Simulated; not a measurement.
# CH12O4Si4: molecular dynamics, part 2 of 3

Aim: follow the molecule's vibrations and see whether its bonds hold. The start is relaxed first. Runs: 46 steps of 0.5 fs at constant energy, with velocities drawn for 700 K; 50 steps of 0.5 fs at constant energy, with velocities drawn for 100 K; 40 steps of 2 fs at constant energy, with velocities drawn for 50 K. SMILES of the start: CO[Si](O[SiH3])(O[SiH3])O[SiH3].

RKS B3LYP/STO-3G. Earlier steps stand in the parts before.

**6. Positions and forces**

Positions (Å) and forces (eV/Å):

```xyz
21
time_fs=4.5 T=398 dE=0.7459
Si   -0.514   -0.521    0.384   -2.141   -1.440   -0.443
O    -0.569   -0.844    2.029    0.218   -0.650   -1.103
Si   -1.125    0.311    3.080    0.245    1.752    0.657
H    -2.533    0.478    3.131   -0.888   -0.007   -0.360
H    -0.832   -0.155    4.409    0.500    0.065    0.175
H    -0.563    1.655    2.759   -0.174   -0.880    0.462
O     0.907    0.050   -0.154    2.486   -0.416   -1.156
Si    1.995   -1.008   -1.037    1.132    1.434    2.584
H     1.467   -1.248   -2.295   -0.583   -0.468   -1.663
H     3.313   -0.285   -1.179   -1.369   -0.565    0.139
H     2.278   -2.258   -0.307   -0.242    0.451   -0.375
O    -1.710    0.707    0.090    0.055   -1.165    2.610
C    -1.632    1.270   -1.206    0.751    0.877   -0.536
H    -1.840    0.454   -1.930   -0.176    0.785   -0.937
H    -2.275    2.179   -1.277   -0.761   -0.800   -0.173
H    -0.641    1.735   -1.369    0.624   -0.434   -0.659
O    -0.796   -2.006   -0.456    1.145    2.688   -0.402
Si   -1.677   -3.231    0.204   -0.051   -0.129    1.489
H    -0.859   -3.783    1.261   -0.265   -0.371    0.264
H    -2.918   -2.727    0.737   -0.311   -0.198    0.138
H    -1.909   -4.239   -0.760   -0.195   -0.528   -0.713
21
time_fs=9.0 T=252 dE=1.1090
Si   -0.526   -0.517    0.398   -2.366   -1.844   -0.894
O    -0.539   -0.847    2.042    0.285   -0.976   -1.437
Si   -1.107    0.306    3.068   -2.525    0.374    2.126
H    -2.598    0.454    3.159    1.041   -0.271   -0.457
H    -0.781   -0.127    4.423    0.403    0.282   -0.346
H    -0.627    1.578    2.694    0.602    1.004    0.083
O     0.871    0.071   -0.169    3.107   -0.608   -1.346
Si    2.002   -1.010   -1.015   -4.098    0.450   -1.463
H     1.395   -1.285   -2.437    1.084    0.245    2.178
H     3.209   -0.355   -1.153    1.583    1.127   -0.182
H     2.262   -2.204   -0.289   -0.029   -0.691    0.294
O    -1.726    0.724    0.089    0.088   -1.308    2.253
C    -1.605    1.279   -1.205    1.895   -0.498   -2.671
H    -1.776    0.452   -2.021    0.197    1.682    0.873
H    -2.321    2.113   -1.355   -0.255   -0.186    0.093
H    -0.546    1.729   -1.371   -1.370   -0.606   -0.139
O    -0.805   -2.017   -0.455    1.366    3.360   -0.569
Si   -1.678   -3.238    0.192   -0.674   -1.880    1.125
H    -0.824   -3.729    1.280   -0.627   -0.353   -0.067
H    -2.936   -2.720    0.734    0.100   -0.427   -0.086
H    -1.918   -4.362   -0.775    0.193    1.125    0.630
21
time_fs=14.0 T=447 dE=0.6262
Si   -0.557   -0.526    0.406   -0.357   -0.679   -1.423
O    -0.502   -0.863    2.038   -0.030   -0.527   -0.555
Si   -1.103    0.307    3.068    0.750    1.365    0.453
H    -2.519    0.376    3.099   -0.869   -0.067   -0.034
H    -0.639   -0.043    4.386    0.073    0.043    0.156
H    -0.601    1.633    2.660   -0.185   -0.475    0.405
O     0.871    0.085   -0.204    1.232   -0.711   -0.442
Si    1.987   -1.005   -0.998    0.765    1.417    2.525
H     1.495   -1.299   -2.251   -0.586   -0.580   -1.914
H     3.287   -0.274   -1.146   -1.107   -0.538    0.171
H     2.230   -2.241   -0.238   -0.090    0.420   -0.293
O    -1.742    0.724    0.116    0.439   -0.711   -0.305
C    -1.556    1.288   -1.237   -1.835   -0.040    0.743
H    -1.697    0.643   -2.086   -0.251   -1.932   -0.757
H    -2.394    1.998   -1.410    0.688    0.671    0.472
H    -0.571    1.673   -1.416    1.234    1.357    0.179
O    -0.797   -1.984   -0.461    0.288    1.238   -0.172
Si   -1.684   -3.257    0.189    0.194    0.746    1.563
H    -0.907   -3.752    1.300   -0.098   -0.376    0.196
H    -2.950   -2.797    0.716   -0.197   -0.082   -0.045
H    -1.899   -4.317   -0.714   -0.060   -0.537   -0.921
21
time_fs=18.5 T=466 dE=0.5806
Si   -0.588   -0.540    0.404    1.637    1.039   -1.293
O    -0.470   -0.883    2.027   -0.384    0.200    0.376
Si   -1.097    0.316    3.074    0.809    0.403   -0.135
H    -2.548    0.287    3.032    0.068    0.051    0.307
H    -0.497    0.045    4.366   -0.445   -0.149    0.053
H    -0.594    1.639    2.695   -0.355   -0.262    0.070
O     0.888    0.089   -0.241   -0.983   -0.394    0.701
Si    1.972   -0.993   -0.970    0.136   -0.110   -0.490
H     1.535   -1.395   -2.307    0.110    0.132    0.242
H     3.229   -0.255   -1.117   -0.356   -0.291    0.123
H     2.189   -2.227   -0.226    0.092    0.199    0.037
O    -1.751    0.715    0.139    0.647    0.139   -1.988
C    -1.528    1.293   -1.264    0.651   -1.252   -0.676
H    -1.657    0.556   -2.195    0.344    1.036    2.328
H    -2.358    2.009   -1.382    0.136    0.537   -0.029
H    -0.487    1.806   -1.418   -1.864   -0.768    0.559
O    -0.786   -1.939   -0.469   -0.902   -1.516    0.081
Si   -1.688   -3.271    0.195    0.445    0.568    0.119
H    -1.013   -3.842    1.344    0.148   -0.022   -0.107
H    -2.992   -2.887    0.687   -0.122    0.211   -0.124
H    -1.880   -4.318   -0.787    0.189    0.248   -0.153
21
time_fs=23.0 T=222 dE=1.1834
Si   -0.608   -0.546    0.393    2.585    2.194   -0.562
O    -0.442   -0.902    2.019   -0.630    0.830    0.704
Si   -1.086    0.326    3.079   -0.196   -1.524   -0.204
H    -2.574    0.211    3.022    1.002    0.222    0.441
H    -0.436    0.104    4.360   -0.572   -0.296    0.029
H    -0.643    1.621    2.737    0.030    0.998   -0.488
O     0.894    0.088   -0.270   -2.494    0.193    1.430
Si    1.958   -0.982   -0.943   -1.133   -1.955   -2.941
H     1.571   -1.476   -2.372    0.456    0.812    1.934
H     3.143   -0.268   -1.070    1.516    0.705   -0.108
H     2.165   -2.185   -0.204    0.219   -0.431    0.495
O    -1.753    0.707    0.139    0.437    0.560   -1.913
C    -1.501    1.286   -1.288   -2.898    1.956    5.143
H    -1.574    0.545   -2.014   -0.238   -1.904   -2.425
H    -2.285    2.095   -1.361    0.051   -1.093   -0.479
H    -0.614    1.861   -1.333    2.333    0.410   -0.195
O    -0.786   -1.911   -0.477   -1.468   -3.213    0.076
Si   -1.690   -3.282    0.203    0.145    0.176   -1.103
H    -1.092   -3.936    1.368    0.199    0.320   -0.390
H    -3.049   -2.941    0.634    0.394    0.226   -0.223
H    -1.830   -4.286   -0.893    0.262    0.815    0.779
```

On run 1: The temperature starts at 700 K and averages 394 K in the second half, where it ranges from 215 to 467 K. About half is expected from a start at a minimum: kinetic energy passes into potential energy until both shares match. The total energy strays from its start by at most 0.55 meV/atom, 1.2 % of the mean kinetic energy, which is good for a step of 0.5 fs. No bond forms or breaks.

**7. Run 2**

50 steps of 0.5 fs at constant energy, with velocities drawn for 100 K, from the relaxed start.

input.yaml reads:

```yaml
crystal:
  periodic: [false, false, false]
  atoms:
    - { symbol: Si, position_ang: [-0.516105, -0.534614, 0.366113] }
    - { symbol: O, position_ang: [-0.595728, -0.84957, 2.003388] }
    - { symbol: Si, position_ang: [-1.144059, 0.325369, 3.098015] }
    - { symbol: H, position_ang: [-2.582603, 0.49499, 3.035778] }
    - { symbol: H, position_ang: [-0.79626, -0.165827, 4.412988] }
    - { symbol: H, position_ang: [-0.513759, 1.615739, 2.897761] }
    - { symbol: O, position_ang: [0.971274, 0.024573, -0.151829] }
    - { symbol: Si, position_ang: [1.990514, -0.998826, -1.045513] }
    - { symbol: H, position_ang: [1.471321, -1.279614, -2.370163] }
    - { symbol: H, position_ang: [3.236853, -0.27937, -1.185732] }
    - { symbol: H, position_ang: [2.255605, -2.257369, -0.375296] }
    - { symbol: O, position_ang: [-1.692625, 0.677872, 0.120056] }
    - { symbol: C, position_ang: [-1.644956, 1.273551, -1.212187] }
    - { symbol: H, position_ang: [-1.950965, 0.566487, -2.017255] }
    - { symbol: H, position_ang: [-2.358156, 2.122361, -1.227817] }
    - { symbol: H, position_ang: [-0.640358, 1.671464, -1.480324] }
    - { symbol: O, position_ang: [-0.773493, -1.965164, -0.462116] }
    - { symbol: Si, position_ang: [-1.675914, -3.227056, 0.224996] }
    - { symbol: H, position_ang: [-0.947957, -3.901877, 1.281742] }
    - { symbol: H, position_ang: [-2.94546, -2.773473, 0.759884] }
    - { symbol: H, position_ang: [-1.925969, -4.171047, -0.841089] }
basis:
  gaussian: { orbitals: STO-3G }
hamiltonian:
  xc: b3lyp
md:
  timestep: 0.5
  n_steps: 50
  ensemble: nve
  temperature: 100.0
  initial_velocities: maxwell_boltzmann
  seed: 388999
```

Launch:

```console
dft run input.yaml --threads 1 --pin off --max-ram 2048MiB --backend cpu --events-out ev --progress --plain --runs-dir out
```

What it wrote (excerpt; [...] marks lines left out):

```text
Warning: RAYON_NUM_THREADS=1 ignored (pool sized by the plan → 1); use --threads N
[...]
Functional definition: B3LYP
[...]
1022 factors; integrals over basis functions are off by at most 1.6e-5 eV
[...]
mean field -40443.56330954 eV, -1486.2735379939 hartree, gradient 3.0e-5 eV, S^2 0.000000; 0 other end points of the search recorded, 0 dependent functions left out
[...]
Atom 16 at    -0.721961    -1.976699    -0.464410 Å, force    -0.056105     0.085169     0.015767 eV/Å
Atom 17 at    -1.677064    -3.216396     0.196301 Å, force    -0.011830     0.151534     0.327731 eV/Å
Atom 18 at    -0.935564    -3.948535     1.204619 Å, force     0.017052    -0.083331    -0.071770 eV/Å
Atom 19 at    -2.881273    -2.719083     0.836740 Å, force    -0.008171     0.002680    -0.099625 eV/Å
Atom 20 at    -2.049124    -4.110366    -0.874162 Å, force     0.050041    -0.014158    -0.079447 eV/Å
Dipole moment:     0.034769    -0.032977    -0.128202 e Å
```

Wall time 9.3 min (1 thread of Intel Xeon Platinum 8259CL at 2.50GHz (Skylake/Cascade Lake), shared host); peak memory 0.26 GiB.

**8. The trajectory**

The trajectory, every 3 steps (energies from step 0):

| time (fs) | T (K) | potential energy change (meV/atom) | total energy change (meV/atom) |
| --- | --- | --- | --- |
| 0.0 | 100 | 0.0 | 0.00 |
| 1.5 | 74 | 3.0 | 0.04 |
| 3.0 | 43 | 6.8 | 0.09 |
| 4.5 | 54 | 5.4 | 0.05 |
| 6.0 | 67 | 3.9 | 0.02 |
| 7.5 | 47 | 6.3 | 0.05 |
| 9.0 | 31 | 8.2 | 0.08 |
| 10.5 | 46 | 6.4 | 0.06 |
| 12.0 | 72 | 3.3 | 0.02 |
| 13.5 | 70 | 3.6 | 0.02 |
| 15.0 | 44 | 6.7 | 0.07 |
| 16.5 | 44 | 6.7 | 0.07 |
| 18.0 | 68 | 3.7 | 0.02 |
| 19.5 | 66 | 4.0 | 0.02 |
| 21.0 | 34 | 7.8 | 0.07 |
| 22.5 | 24 | 9.0 | 0.09 |
| 24.0 | 50 | 5.9 | 0.04 |
| 25.0 | 65 | 4.1 | 0.01 |

time (fs), T (K) and a bar:
```
      0.0        100 ##############################
      1.0         88 #########################
      2.0         61 ##############
      3.5         42 #######
      4.5         54 ###########
      5.5         66 ################
      6.5         63 ###############
      7.5         47 ########
      8.5         33 ###
     10.0         38 #####
     11.0         55 ############
     12.0         72 ##################
     13.0         75 ####################
     14.0         61 ##############
     15.0         44 #######
     16.5         44 #######
     17.5         61 ##############
     18.5         72 ###################
     19.5         66 ################
     20.5         45 ########
     21.5         26 
     23.0         30 #
     24.0         50 ##########
     25.0         65 ################
```

**9. Snapshots as a file**

Positions (Å) and forces (eV/Å):

```xyz
21
time_fs=5.0 T=61 dE=0.0953
Si   -0.517   -0.536    0.361    0.241    0.204    0.143
O    -0.607   -0.842    2.004    0.015    0.035   -0.201
Si   -1.147    0.333    3.103    0.872   -0.085    0.216
H    -2.556    0.500    3.080   -0.792    0.046   -0.048
H    -0.750   -0.158    4.402   -0.089   -0.070    0.039
H    -0.527    1.632    2.949    0.027    0.035   -0.185
O     0.988    0.025   -0.149   -0.456   -0.063    0.243
Si    1.990   -1.002   -1.050    0.076    0.108   -0.016
H     1.446   -1.284   -2.353   -0.012    0.053   -0.283
H     3.251   -0.323   -1.153    0.130    0.283   -0.200
H     2.304   -2.255   -0.436   -0.119   -0.473    0.353
O    -1.705    0.672    0.115    0.136   -0.323    0.809
C    -1.651    1.266   -1.190    0.445    0.116   -1.257
H    -1.902    0.543   -2.003   -0.418    0.122    0.038
H    -2.348    2.128   -1.235   -0.095   -0.161    0.011
H    -0.646    1.645   -1.491    0.068    0.180    0.321
O    -0.764   -1.968   -0.468    0.023    0.039    0.144
Si   -1.676   -3.224    0.223    0.282    0.002    0.211
H    -0.947   -3.959    1.256   -0.161    0.259   -0.151
H    -2.942   -2.759    0.747   -0.039    0.009    0.113
H    -1.927   -4.125   -0.858   -0.133   -0.317   -0.299
21
time_fs=10.0 T=38 dE=0.1539
Si   -0.517   -0.536    0.357    0.278    0.223    0.261
O    -0.618   -0.834    2.002    0.040    0.054   -0.177
Si   -1.144    0.340    3.109   -1.210    0.167    0.214
H    -2.649    0.508    3.112    1.407   -0.205   -0.047
H    -0.724   -0.165    4.399   -0.122   -0.022   -0.006
H    -0.537    1.652    2.959   -0.028   -0.108   -0.197
O     0.998    0.025   -0.143   -0.530   -0.131    0.251
Si    1.990   -1.005   -1.054    0.686   -0.872   -0.080
H     1.426   -1.274   -2.380    0.235    0.159    0.294
H     3.276   -0.315   -1.162   -0.462   -0.058   -0.128
H     2.318   -2.320   -0.435   -0.423    0.799   -0.231
O    -1.715    0.662    0.120    0.149   -0.279    0.644
C    -1.649    1.261   -1.188    0.109    0.097   -0.734
H    -1.935    0.541   -1.990   -0.005    0.081   -0.136
H    -2.361    2.107   -1.238   -0.065    0.056    0.081
H    -0.638    1.654   -1.441   -0.028    0.047   -0.043
O    -0.753   -1.971   -0.471    0.033    0.037    0.222
Si   -1.675   -3.221    0.222   -0.537   -0.286   -1.282
H    -0.969   -3.973    1.215    0.249   -0.112    0.403
H    -2.941   -2.744    0.757    0.149   -0.060    0.044
H    -1.950   -4.127   -0.913    0.075    0.413    0.646
21
time_fs=15.0 T=44 dE=0.1400
Si   -0.514   -0.534    0.355    0.258    0.022    0.427
O    -0.628   -0.826    1.998    0.062    0.016    0.015
Si   -1.148    0.347    3.117    1.732   -0.499   -0.157
H    -2.533    0.483    3.134   -1.641    0.173   -0.021
H    -0.724   -0.175    4.397   -0.030    0.079    0.048
H    -0.550    1.653    2.926    0.025    0.016   -0.059
O     1.000    0.023   -0.133   -0.265   -0.191    0.032
Si    1.995   -1.013   -1.058   -0.590    0.896   -0.081
H     1.448   -1.234   -2.368   -0.094   -0.092   -0.322
H     3.229   -0.305   -1.202    0.385    0.172   -0.027
H     2.252   -2.268   -0.457    0.152   -0.812    0.454
O    -1.723    0.648    0.135    0.103    0.102   -0.400
C    -1.647    1.258   -1.201   -0.569    0.141    0.454
H    -1.970    0.556   -2.005    0.406    0.023   -0.075
H    -2.382    2.091   -1.224    0.188    0.041    0.045
H    -0.635    1.676   -1.399   -0.098   -0.099   -0.356
O    -0.743   -1.973   -0.471    0.005    0.004    0.188
Si   -1.676   -3.221    0.213    0.444    0.289    0.669
H    -0.956   -3.989    1.235   -0.171    0.299   -0.292
H    -2.916   -2.739    0.780   -0.080    0.033    0.074
H    -1.970   -4.077   -0.873   -0.223   -0.612   -0.614
21
time_fs=20.0 T=56 dE=0.1081
Si   -0.508   -0.532    0.357    0.022   -0.208    0.402
O    -0.637   -0.817    1.994    0.108   -0.055    0.290
Si   -1.143    0.351    3.123   -0.968   -0.327   -0.424
H    -2.629    0.481    3.149    0.951   -0.032   -0.050
H    -0.731   -0.169    4.406    0.080    0.109    0.074
H    -0.559    1.655    2.878    0.028    0.023    0.088
O     0.999    0.018   -0.123    0.138   -0.189   -0.242
Si    1.997   -1.016   -1.064   -0.313    0.166    0.118
H     1.458   -1.210   -2.402   -0.004   -0.126    0.170
H     3.236   -0.274   -1.244   -0.092   -0.280    0.230
H     2.203   -2.321   -0.413    0.107    0.502   -0.292
O    -1.730    0.636    0.143    0.146    0.378   -1.136
C    -1.653    1.257   -1.205   -0.119   -0.078    0.699
H    -1.927    0.573   -2.041   -0.003   -0.070    0.144
H    -2.375    2.092   -1.202   -0.095    0.118   -0.122
H    -0.649    1.679   -1.429    0.024   -0.019   -0.003
O    -0.732   -1.975   -0.469   -0.024    0.029    0.110
Si   -1.675   -3.218    0.206   -0.376   -0.116   -0.566
H    -0.962   -3.957    1.214    0.193   -0.157    0.116
H    -2.900   -2.730    0.816    0.029    0.002   -0.079
H    -2.023   -4.115   -0.907    0.167    0.326    0.474
21
time_fs=25.0 T=65 dE=0.0870
Si   -0.503   -0.532    0.363   -0.228   -0.262    0.279
O    -0.645   -0.809    1.994    0.164   -0.190    0.376
Si   -1.143    0.353    3.126   -0.211   -0.119   -0.334
H    -2.598    0.479    3.154    0.243    0.017   -0.019
H    -0.723   -0.137    4.427    0.052    0.105   -0.126
H    -0.562    1.658    2.850   -0.034   -0.097    0.157
O     1.000    0.010   -0.117    0.313   -0.079   -0.342
Si    1.995   -1.017   -1.068   -0.512    0.316    0.087
H     1.465   -1.216   -2.410   -0.018   -0.088    0.190
H     3.239   -0.294   -1.237    0.026   -0.153    0.196
H     2.186   -2.304   -0.414    0.181    0.151   -0.167
O    -1.734    0.629    0.136    0.210    0.327   -0.903
C    -1.661    1.256   -1.197    0.203    0.204    0.038
H    -1.888    0.571   -2.047   -0.396   -0.073    0.222
H    -2.378    2.107   -1.206   -0.007   -0.254   -0.113
H    -0.662    1.677   -1.459    0.022    0.054    0.369
O    -0.722   -1.977   -0.464   -0.056    0.085    0.016
Si   -1.677   -3.216    0.196   -0.012    0.151    0.328
H    -0.936   -3.949    1.205    0.017   -0.083   -0.072
H    -2.881   -2.719    0.837   -0.008    0.003   -0.100
H    -2.049   -4.110   -0.874    0.050   -0.014   -0.079
```

Reading of run 2. The temperature starts at 100 K and averages 51 K in the second half, where it ranges from 23 to 75 K. About half is expected from a start at a minimum: kinetic energy passes into potential energy until both shares match. The total energy strays from its start by at most 0.09 meV/atom, 1.5 % of the mean kinetic energy, which is good for a step of 0.5 fs. The bonds all hold.

**10. Run 3**

40 steps of 2 fs at constant energy, with velocities drawn for 50 K, from the relaxed start.

input.yaml, as its differences from that of step 7:

```diff
@@ -29,7 +29,7 @@
 md:
-  timestep: 0.5
-  n_steps: 50
+  timestep: 2.0
+  n_steps: 40
   ensemble: nve
-  temperature: 100.0
+  temperature: 50.0
   initial_velocities: maxwell_boltzmann
-  seed: 388999
+  seed: 100036
```

Launch:

```console
dft run input.yaml --threads 1 --pin off --max-ram 2048MiB --backend cpu --events-out ev --progress --plain --runs-dir out
```

What it wrote (excerpt; [...] marks lines left out):

```text
Warning: RAYON_NUM_THREADS=1 ignored (pool sized by the plan → 1); use --threads N
[...]
[... 1 set-up line as earlier in the session ...]
[...]
1022 factors; integrals over basis functions are off by at most 1.6e-5 eV
[...]
mean field -40443.56330954 eV, -1486.2735379939 hartree, gradient 3.0e-5 eV, S^2 0.000000; 0 other end points of the search recorded, 0 dependent functions left out
[...]
Atom 16 at    -0.835758    -1.968952    -0.455748 Å, force     0.206825     0.527409    -0.198869 eV/Å
Atom 17 at    -1.618400    -3.297250     0.202245 Å, force     0.453879    -0.267896     0.087056 eV/Å
Atom 18 at    -0.617005    -4.054212     0.967918 Å, force    -0.592351     0.035952    -0.096254 eV/Å
Atom 19 at    -2.767583    -2.928312     0.987599 Å, force    -0.102619    -0.026581     0.367731 eV/Å
Atom 20 at    -2.107911    -4.067486    -0.913874 Å, force     0.072560    -0.210825    -0.059976 eV/Å
Dipole moment:    -0.011197    -0.071036    -0.079751 e Å
```

It took 7.6 min on 1 thread of Intel Xeon Platinum 8259CL at 2.50GHz (Skylake/Cascade Lake), shared host; peak memory 0.26 GiB.

**11. The trajectory**

The trajectory, every 3 steps (energies from step 0):

| time (fs) | T (K) | potential energy change (meV/atom) | total energy change (meV/atom) |
| --- | --- | --- | --- |
| 0.0 | 50 | 0.0 | 0.00 |
| 6.0 | 28 | 2.7 | 0.13 |
| 12.0 | 33 | 2.1 | 0.08 |
| 18.0 | 35 | 1.8 | 0.07 |
| 24.0 | 26 | 2.9 | 0.11 |
| 30.0 | 35 | 1.7 | 0.04 |
| 36.0 | 21 | 3.5 | 0.14 |
| 42.0 | 34 | 1.9 | 0.07 |
| 48.0 | 29 | 2.6 | 0.08 |
| 54.0 | 19 | 3.8 | 0.15 |
| 60.0 | 36 | 1.7 | 0.06 |
| 66.0 | 24 | 3.2 | 0.14 |
| 72.0 | 29 | 2.5 | 0.09 |
| 78.0 | 27 | 2.8 | 0.11 |
| 80.0 | 20 | 3.9 | 0.31 |

time (fs), T (K) and a bar:
```
      0.0         50 ##############################
      4.0         31 ##############
      6.0         28 ############
     10.0         24 ########
     14.0         31 ##############
     18.0         35 ##################
     20.0         26 ##########
     24.0         26 ##########
     28.0         30 #############
     32.0         25 #########
     34.0         20 #####
     38.0         19 ####
     42.0         34 #################
     46.0         29 ############
     48.0         29 ############
     52.0         14 
     56.0         21 #####
     60.0         36 ##################
     62.0         28 ############
     66.0         24 #########
     70.0         23 ########
     74.0         25 #########
     76.0         25 #########
     80.0         20 #####
```

[end of part 2 of 3]
